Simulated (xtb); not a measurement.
# C3H6O2 (glycidol) at GFN1-xTB

What is the electronic atomisation energy of C3H6O2 (glycidol) at GFN1-xTB? 

The calculation is run with xtb 6.7.1.

### 1 Starting point

C3H6O2 has 11 atoms, charge 0, and is taken as a singlet. As SMILES, `OCC1CO1`. Geometry: relaxed at PBE0-D4/def2-TZVP. This is a higher conformer, about 13 kJ/mol above the lowest found by a separate search.

Bond lengths: O1–C2 1.412 Å, C2–C3 1.498 Å, C3–C4 1.457 Å, C3–O5 1.416 Å, C4–O5 1.420 Å, O1–H6 0.959 Å, C2–H7 1.098 Å, C2–H8 1.099 Å, C3–H9 1.089 Å, C4–H10 1.087 Å, C4–H11 1.087 Å. Some angles: O1–C2–C3 107.7°, C2–C3–C4 121.2°, C2–C3–O5 115.5°, C4–C3–O5 59.2°, C3–C4–O5 59.0°, C3–O5–C4 61.8°, O1–C2–H7 112.1°, O1–C2–H8 111.3°, C3–C2–H7 108.7°, C3–C2–H8 109.1°.

### 2 Energy and gradient at GFN1-xTB

File mol.coord:

```
$coord
     -3.342547569238      0.266073438347     -1.318839862376  o
     -1.734012691957     -0.564839138651      0.640050238411  c
      0.635136950487      0.978311214719      0.518918793822  c
      2.854620283860      0.079746442459     -0.838471481496  c
      2.732921921434     -0.028723837094      1.840215300161  o
     -4.967901009029     -0.506635574012     -1.102466221107  h
     -1.233613214156     -2.569271639041      0.441440022713  h
     -2.616136846932     -0.308403303539      2.501997389005  h
      0.371142210877      3.008255017792      0.727544557981  h
      4.197837613244      1.433357265529     -1.600409054946  h
      2.772417197438     -1.737036253756     -1.794861873170  h
$end
```

Started as:

```bash
$ xtb --grad --gfn 1 -- mol.coord > run.log
```

Standard output:

```text
* xtb version 6.7.1
[...]
          :  # basis functions                  32          :
[...]
          :  # electrons                        30          :
[...]
          :  Hamiltonian                  GFN1-xTB          :
[...]
          :  net charge                          0          :
          :  unpaired electrons                  0          :
[...]
   *** convergence criteria satisfied after 9 iterations ***
[...]
         ::                     SUMMARY                     ::
         :::::::::::::::::::::::::::::::::::::::::::::::::::::
         :: total energy             -18.940705017691 Eh    ::
         :: gradient norm              0.028886105585 Eh/a0 ::
         :: HOMO-LUMO gap              8.725038262089 eV    ::
         ::.................................................::
         :: SCC energy               -19.097306365553 Eh    ::
         :: -> electrostatic           0.088152877874 Eh    ::
         :: repulsion energy           0.159423999301 Eh    ::
         :: dispersion energy         -0.002822651439 Eh    ::
         :: halogen bond corr.         0.000000000000 Eh    ::
         :: add. restraining           0.000000000000 Eh    ::
         :: total charge              -0.000000000000 e     ::
         :::::::::::::::::::::::::::::::::::::::::::::::::::::
[...]
        15        2.0000           -0.4577323             -12.4555 (HOMO)
        16                         -0.1370931              -3.7305 (LUMO)
[...]
     #   Z sym  total        # sym  WBO       # sym  WBO       # sym  WBO
 ---------------------------------------------------------------------------
     1   8      1.895 --     2      0.958     6      0.879
     2   6      3.923 --     3      0.995     7      0.971     8      0.969
                             1      0.958
     3   6      3.882 --     2      0.995     4      0.979     9      0.968
                             5      0.921
     4   6      3.880 --     3      0.979    11      0.978    10      0.977
                             5      0.923
     5   8      1.941 --     4      0.923     3      0.921
     6   1      0.892 --     1      0.879
     7   1      1.014 --     2      0.971
     8   1      1.013 --     2      0.969
     9   1      1.011 --     3      0.968
    10   1      1.013 --     4      0.977
[...]
          | TOTAL ENERGY              -18.940705017691 Eh   |
          | GRADIENT NORM               0.028886105585 Eh/α |
          | HOMO-LUMO GAP               8.725038262089 eV   |
           -------------------------------------------------
[...]
```

Standard error:

```text
normal termination of xtb
```

Wall time 0.026 s (1 thread of Arm Neoverse V1, shared host).

### 3 The C atom: the energy at GFN1-xTB

File .CHRG:

```
0
```

File .UHF:

```
2
```

File mol.xyz:

```xyz
1

C      0.00000     0.00000     0.00000
```

Run the same way, it converges to -1.73932 Eh (log not shown).

### 4 The H atom: the energy at GFN1-xTB

File xcontrol:

```
$chrg 0
$spin 1
$end
```

File coord:

```
$coord
      0.000000000000      0.000000000000      0.000000000000  h
$end
```

Run the same way, it converges to -0.40143 Eh (log not shown).

### 5 The O atom: the energy at GFN1-xTB

.CHRG is that of step 3.

.UHF is that of step 3.

File struc.xyz:

```xyz
1

O      0.00000     0.00000     0.00000
```

Run the same way, it converges to -4.35084 Eh (log not shown).

### 6 What came out

At GFN1-xTB:

```
                           quantity         value
             molecule: total energy  -18.94071 Eh
            molecule: dipole moment        2.44 D
              molecule: HOMO energy     -12.46 eV
              molecule: LUMO energy      -3.73 eV
            molecule: HOMO–LUMO gap       8.73 eV
        molecule: dispersion energy  -7.41 kJ/mol
 molecule: largest force on an atom    1.040 eV/Å
               C atom: total energy   -1.73932 Eh
              C atom: dipole moment        0.00 D
C atom: HOMO energy (partly filled)     -10.05 eV
                C atom: LUMO energy     -10.05 eV
               H atom: total energy   -0.40143 Eh
              H atom: dipole moment        0.00 D
H atom: HOMO energy (partly filled)     -10.92 eV
               O atom: total energy   -4.35084 Eh
              O atom: dipole moment        0.00 D
O atom: HOMO energy (partly filled)     -17.89 eV
      electronic atomisation energy     71.089 eV
```

**Reading.** The method runs without spin polarisation, so open shells lack the exchange term that lowers high spin: such energies come out too high. The largest force (molecule) is 1.04 eV/Å: the shape isn't a stationary point for this species at this level. Taking the molecule apart into free atoms costs 71.09 eV (6859 kJ/mol), before zero-point energy and without spin-orbit coupling. Tight-binding and semi-empirical models aren't fitted to free atoms, so this value can be far from the true one.
